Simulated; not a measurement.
# C3H5FSi: ladder of methods at one geometry in Python

Program: an electronic-structure code, driven from Python. The levels of theory stand in the script. These are calculated values, not measurements.

### Step 1. Starting point

Bond lengths: F1–C2 1.363 Å, C2–C3 1.298 Å, C3–C4 1.474 Å, C3–Si5 1.723 Å, C2–H6 1.089 Å, C4–H7 1.038 Å, C4–H8 1.095 Å, Si5–H9 1.476 Å, Si5–H10 1.523 Å. Angles: F1–C2–C3 120.7°, F1–C2–H6 114.1°, C3–C2–H6 125.1°, C2–C3–C4 133.0°, C2–C3–Si5 134.4°, C4–C3–Si5 92.4°, C3–C4–H7 120.3°, C3–C4–H8 115.0°, H7–C4–H8 117.2°, C3–Si5–H9 119.8°, C3–Si5–H10 116.6°, H9–Si5–H10 108.1°.

The script holds or builds the structure itself.

### Step 2. The script

Contents of c3h5fsi_methods.py:

```python
'''One geometry of C3H5FSi, method by method.'''

from pathlib import Path

import dft as az
import numpy as np

c3h5fsi = (
    az.Crystal.molecule()
    .atom('F', [-1.7772, -1.772, -0.8618])
    .atom('C', [-1.2283, -0.541, -1.0671])
    .atom('C', [-0.3056, -0.086, -0.2757])
    .atom('C', [0.5369, 1.1236, -0.3038])
    .atom('Si', [0.4962, -0.7011, 1.1199])
    .atom('H', [-1.6208, -0.0182, -1.938])
    .atom('H', [1.5312, 1.0622, -0.5946])
    .atom('H', [0.2779, 1.8857, 0.4387])
    .atom('H', [1.9328, -1.0349, 1.0543])
    .atom('H', [0.2399, 0.0305, 2.4312])
)

calc = c3h5fsi.calculation()
calc = calc.basis(gaussian='cc-pVDZ')
calc = calc.scf(lower_state_search='light')

print('functional    E (Ha)        dipole (D)   HOMO (eV)  LUMO (eV)')
for name in ['pbe', 'pbe0', 'lc_wpbe', 'lda', 'blyp']:
    r = calc.functional(name).forces().orbitals().run(threads=1, runs_dir='runs').report
    lines = Path(r['orbitals_path']).read_text().splitlines()
    field_of = lambda key: [line.split('=')[1].strip() for line in lines if line.startswith(key)]
    orbitals = [(27.211386 * float(e), s, float(n)) for e, s, n in zip(field_of('Ene='), field_of('Spin='), field_of('Occup='))]
    homo = max(e for e, _, n in orbitals if n > 0.5)
    lumo = min(e for e, _, n in orbitals if n < 0.5)
    dipole = 4.803205 * np.linalg.norm(r['charge_distribution']['dipole_moment_e_ang'])
    print(f'{name:10s} {r["free_energy_ev"] / 27.211386246:14.6f} {dipole:9.3f} {homo:11.3f} {lumo:10.3f}')
```

### Step 3. The calls as engine input

The engine receives this input (first run):

```yaml
crystal:
  periodic: [false, false, false]
  atoms:
    - { symbol: F, position_ang: [-1.7772, -1.772, -0.8618] }
    - { symbol: C, position_ang: [-1.2283, -0.541, -1.0671] }
    - { symbol: C, position_ang: [-0.3056, -0.086, -0.2757] }
    - { symbol: C, position_ang: [0.5369, 1.1236, -0.3038] }
    - { symbol: Si, position_ang: [0.4962, -0.7011, 1.1199] }
    - { symbol: H, position_ang: [-1.6208, -0.0182, -1.938] }
    - { symbol: H, position_ang: [1.5312, 1.0622, -0.5946] }
    - { symbol: H, position_ang: [0.2779, 1.8857, 0.4387] }
    - { symbol: H, position_ang: [1.9328, -1.0349, 1.0543] }
    - { symbol: H, position_ang: [0.2399, 0.0305, 2.4312] }
basis:
  gaussian:
    orbitals: cc-pVDZ
hamiltonian:
  xc: pbe
scf:
  lower_state_search: light
output:
  orbitals: {}
  forces: true
```

### Step 4. The run

Launch:

```
$ python c3h5fsi_methods.py
```

**Question.** How long does this script take on 1 thread of Arm Neoverse V1, shared host, and how much memory does it need?

About 18 s, with a peak of 0.26 GiB.
